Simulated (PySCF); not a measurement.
# C5H3F3S: NMR shifts and electronic excitations in gas and solvents

Aim: compute the NMR shifts and electronic excitations of C5H3F3S (`FC(F)(F)c1ccsc1`), and see what a dielectric continuum does where one was used.

Computed with PySCF 2.14.0, with density-fitted response routines of our own, on a single molecule, in the gas phase or a continuum. Atoms count from 0, in the outputs and in this text.

### Step 1. The starting structure

12 atoms, charge 0, multiplicity 1; geometry from: GFN2-xTB. The atoms were then displaced at random by about 0.01 Å, so the start is not that level's minimum.

Bonds of the start (Å): F0–C1 1.36, C1–F2 1.35, C1–F3 1.33, C1–C4 1.49, C4–C5 1.41, C5–C6 1.36, C6–S7 1.72, S7–C8 1.73, C8–C4 1.38, C5–H9 1.08, C6–H10 1.05, C8–H11 1.06.

### Step 2. Relaxing the molecule at PBE0-D3(BJ)/def2-SVP

The job: settings as JSON, then the geometry in Å.

```
{"job": {"xc": "PBE0", "basis": "def2-SVP", "d3": "d3bj", "grid": 1, "shake": 0.01, "kind": "geom"}, "charge": 0, "multiplicity": 1}
F     -1.734360    -1.632050     0.661550
C     -1.641360    -0.401730     0.082890
F     -2.472500     0.427000     0.746570
F     -2.123510    -0.517320    -1.155930
C     -0.226480     0.075150     0.047980
C      0.862630    -0.750920    -0.292600
C      2.054210    -0.087580    -0.262610
S      1.860340     1.567690     0.176380
C      0.153360     1.367670     0.354770
H      0.754870    -1.797780    -0.528820
H      3.015660    -0.464170    -0.468840
H     -0.463170     2.185770     0.629650
```

The run is started by

```
$ OMP_NUM_THREADS=1 python probes_run.py task.json out
```

The driver reads the jobs from task.json and runs them one after another.

Output:

```text
step   0  E = -888.93146311  max force = 0.025842
step   1  E = -888.93414907  max force = 0.006721
step   2  E = -888.93456599  max force = 0.005197
step   3  E = -888.93471676  max force = 0.002031
step   4  E = -888.93476173  max force = 0.001413
step   5  E = -888.93476908  max force = 0.001575
step   6  E = -888.93478518  max force = 0.000376
step   7  E = -888.93478985  max force = 0.000266
optimisation converged
```

Wall time 77 s (1 thread of Intel Xeon Platinum 8488C, shared host); peak memory 0.57 GiB.

The steps of the relaxation:

```csv
step,energy from step 0 (eV),largest force component (eV/Å)
0,0.0000,1.3288
1,-0.0731,0.3456
2,-0.0844,0.2672
3,-0.0885,0.1044
4,-0.0898,0.0727
5,-0.0900,0.0810
6,-0.0904,0.0193
7,-0.0905,0.0137
```

Close pairs (by a distance rule), those that changed most:

```csv
bond,before (Å),after (Å),change (Å)
C6–H10,1.053,1.089,+0.036
C8–H11,1.061,1.089,+0.028
F0–C1,1.363,1.337,-0.025
S7–C8,1.728,1.711,-0.017
C4–C5,1.409,1.426,+0.017
C1–F2,1.348,1.335,-0.013
C5–H9,1.079,1.090,+0.012
C4–C8,1.382,1.371,-0.011
```

The next job starts from the end point, and lists it.

```csv
at the end point,value
point group (found at 0.08 Å tolerance),C1
"rotational constants (GHz, main isotopes)","3.182, 0.896, 0.795"
dipole moment (D),2.23
```

### Step 3. NMR shieldings: PBE0/pcSseg-1 in chloroform

The job: settings as JSON, then the geometry in Å.

```
{"job": {"kind": "nmr", "xc": "PBE0", "basis": "pcSseg-1", "solvent": "chloroform", "pop": true}, "charge": 0, "multiplicity": 1}
F     -1.886108    -1.385179     0.785323
C     -1.670791    -0.294479     0.041983
F     -2.444990     0.683323     0.519344
F     -2.100092    -0.580252    -1.192811
C     -0.226510     0.090135     0.047692
C      0.827564    -0.817863    -0.263189
C      2.053851    -0.215124    -0.205670
S      1.928587     1.443302     0.226356
C      0.223774     1.352936     0.333587
H      0.675814    -1.868241    -0.512992
H      3.030012    -0.660973    -0.391352
H     -0.371288     2.223568     0.603292
```

Level: GIAO PBE0/pcSseg-1 NMR shielding, non-relativistic, IEF-PCM chloroform.

Output:

```text
coarse grid: 12176 points
cycle   1  E = -889.1513494609  dE =  1.736e+00  |g| = 8.689e-01  |ddm| = 3.544e+00
cycle   2  E = -889.0406281554  dE =  1.107e-01  |g| = 1.245e+00  |ddm| = 1.103e+00
cycle   3  E = -889.2803717873  dE = -2.397e-01  |g| = 5.256e-02  |ddm| = 6.576e-01
cycle   4  E = -889.2805130579  dE = -1.413e-04  |g| = 4.424e-02  |ddm| = 7.592e-02
cycle   5  E = -889.2809737107  dE = -4.607e-04  |g| = 9.034e-03  |ddm| = 4.582e-02
cycle   6  E = -889.2809928041  dE = -1.909e-05  |g| = 2.643e-03  |ddm| = 1.105e-02
cycle   7  E = -889.2809943717  dE = -1.568e-06  |g| = 6.537e-04  |ddm| = 2.419e-03
final grid: 118720 points
cycle   8  E = -889.3564324031  dE = -3.779e-05  |g| = 9.192e-03  |ddm| = 3.346e-02
cycle   9  E = -889.3564119782  dE =  2.042e-05  |g| = 1.318e-02  |ddm| = 2.073e-02
cycle  10  E = -889.3564522744  dE = -4.030e-05  |g| = 8.289e-04  |ddm| = 1.271e-02
cycle  11  E = -889.3564524003  dE = -1.259e-07  |g| = 3.900e-04  |ddm| = 9.540e-04
cycle  12  E = -889.3564524374  dE = -3.711e-08  |g| = 5.985e-05  |ddm| = 3.449e-04
cycle  13  E = -889.3564524381  dE = -6.844e-10  |g| = 1.895e-05  |ddm| = 6.154e-05
converged SCF energy = -889.3564524381

GIAO shielding tensors (ppm)
atom      isotropic    diamagn.    paramagn.     s11        s22        s33       span
  0 F      248.414     473.561    -225.147    173.284    236.247    335.711    162.427
  1 C       56.986     238.123    -181.136     52.023     53.927     65.009     12.986
  2 F      266.643     472.635    -205.992    193.179    253.919    352.831    159.652
  3 F      242.404     473.329    -230.925    163.519    235.387    328.307    164.788
  4 C       47.423     263.983    -216.560    -21.531     37.455    126.345    147.876
  5 C       54.090     247.845    -193.754    -30.702     39.478    153.496    184.198
  6 C       47.520     260.459    -212.938    -41.099     40.922    142.738    183.838
  7 S      271.310    1055.586    -784.276    142.429    269.592    401.908    259.480
  8 C       48.528     253.214    -204.686    -39.379     36.669    148.293    187.671
  9 H       23.716      30.128      -6.413     19.870     24.631     26.647      6.777
 10 H       23.693      29.413      -5.721     20.452     24.086     26.539      6.087
 11 H       23.422      30.229      -6.807     19.584     24.198     26.483      6.899
```

Wall time 27 s (1 thread of Intel Xeon Platinum 8488C, shared host); peak memory 0.92 GiB.

Shifts follow as δ = σ(reference) − σ, with reference shieldings (ppm) from runs at the same level and on the same kind of geometry: 1H TMS 31.25, 13C TMS 185.2, 19F CFCl3 179.6, 33S CS2 495. The references are single molecules in the same continuum, so shifts against H2O, NH3, PH3, H3PO4 or CFCl3 are not on the usual liquid scales and can be off by tens of ppm. Atoms listed in one row are averaged.

```csv
atoms,environment,σ (ppm),δ (ppm)
C4,substituted aromatic carbon,47.4,137.7
C6,aromatic CH next to the ring sulfur,47.5,137.6
C8,aromatic CH next to the ring sulfur,48.5,136.6
C5,aromatic CH,54.1,131.1
C1,CF3 carbon,57.0,128.2
H11,hydrogen on an aromatic CH next to the ring sulfur,23.42,7.83
H10,hydrogen on an aromatic CH next to the ring sulfur,23.69,7.55
H9,hydrogen on an aromatic CH,23.72,7.53
"F0, F2, F3",fluorine of a CF3 group,252.5,-72.9
S7,aromatic ring sulfur,271,224
```

Charges from the same density, by scheme (e):

```csv
atoms,Mulliken,IAO,Hirshfeld,ESP fit
"F0, F2, F3",-0.27,-0.28,-0.10,-0.19
C1,0.96,0.81,0.26,0.55
C4,-0.40,-0.10,-0.07,-0.01
C5,0.03,-0.18,-0.07,-0.27
C6,-0.27,-0.32,-0.07,-0.21
S7,0.29,0.38,0.13,0.10
C8,-0.21,-0.31,-0.08,-0.26
```

Mayer bond orders: F0–C1 1.00, C1–F2 0.99, C1–F3 1.00, C1–C4 0.98, C4–C5 1.21, C5–C6 1.58, C6–S7 1.18, S7–C8 1.20, C8–C4 1.53.

Ring of atoms C4, C5, C6, S7, C8: NICS(0) -13.2, NICS(1) -11.7, NICS(1)zz -27.4 ppm (means of both faces).

### Step 4. Nuclear shieldings: PBE0/pcSseg-1 in cyclohexane

Settings changed since step 3:

```diff
@@ -1,2 +1,2 @@
-{"job": {"kind": "nmr", "xc": "PBE0", "basis": "pcSseg-1", "solvent": "chloroform", "pop": true}, "charge": 0, "multiplicity": 1}
+{"job": {"kind": "nmr", "xc": "PBE0", "basis": "pcSseg-1", "solvent": "cyclohexane", "pop": false}, "charge": 0, "multiplicity": 1}
 F     -1.886108    -1.385179     0.785323
```

Level: GIAO PBE0/pcSseg-1 NMR shielding, non-relativistic, IEF-PCM cyclohexane.

Output:

```text
coarse grid: 12176 points
cycle   1  E = -889.1485389929  dE =  1.738e+00  |g| = 8.716e-01  |ddm| = 3.545e+00
cycle   2  E = -889.0349036182  dE =  1.136e-01  |g| = 1.254e+00  |ddm| = 1.119e+00
cycle   3  E = -889.2784530227  dE = -2.435e-01  |g| = 5.287e-02  |ddm| = 6.695e-01
cycle   4  E = -889.2785677208  dE = -1.147e-04  |g| = 4.575e-02  |ddm| = 7.894e-02
cycle   5  E = -889.2790603395  dE = -4.926e-04  |g| = 1.016e-02  |ddm| = 4.905e-02
cycle   6  E = -889.2790852644  dE = -2.492e-05  |g| = 2.977e-03  |ddm| = 1.278e-02
cycle   7  E = -889.2790872778  dE = -2.013e-06  |g| = 7.107e-04  |ddm| = 2.682e-03
final grid: 118720 points
cycle   8  E = -889.3545332589  dE = -3.725e-05  |g| = 9.311e-03  |ddm| = 3.332e-02
cycle   9  E = -889.3545091679  dE =  2.409e-05  |g| = 1.373e-02  |ddm| = 2.183e-02
cycle  10  E = -889.3545535706  dE = -4.440e-05  |g| = 1.021e-03  |ddm| = 1.395e-02
cycle  11  E = -889.3545537909  dE = -2.203e-07  |g| = 4.129e-04  |ddm| = 1.224e-03
cycle  12  E = -889.3545538330  dE = -4.204e-08  |g| = 5.904e-05  |ddm| = 3.695e-04
cycle  13  E = -889.3545538336  dE = -6.410e-10  |g| = 2.112e-05  |ddm| = 6.413e-05
converged SCF energy = -889.3545538336

GIAO shielding tensors (ppm)
atom      isotropic    diamagn.    paramagn.     s11        s22        s33       span
  0 F      247.622     473.471    -225.850    172.488    235.332    335.045    162.556
  1 C       57.129     237.998    -180.869     51.779     54.308     65.299     13.520
  2 F      266.427     472.596    -206.170    193.116    253.357    352.806    159.690
  3 F      241.424     473.218    -231.793    162.469    234.370    327.435    164.966
  4 C       46.868     263.728    -216.860    -22.049     36.245    126.407    148.456
  5 C       54.042     247.948    -193.906    -30.780     39.635    153.270    184.050
  6 C       48.215     260.579    -212.364    -40.565     42.678    142.532    183.097
  7 S      272.184    1055.639    -783.456    143.102    270.861    402.588    259.486
  8 C       49.305     253.457    -204.152    -38.734     38.557    148.091    186.825
  9 H       23.788      30.204      -6.416     19.973     24.650     26.742      6.769
 10 H       23.827      29.553      -5.725     20.632     24.218     26.633      6.001
 11 H       23.539      30.370      -6.830     19.740     24.279     26.600      6.861
```

Run time: 25 s. Hardware: 1 thread of Intel Xeon Platinum 8488C, shared host; peak memory 0.89 GiB.

Key values: δ C4 138.0, C6 136.6, C8 135.5, C5 130.8, H11 7.72, H9 7.47 ppm.

(Part 1 of 2 ends here.)
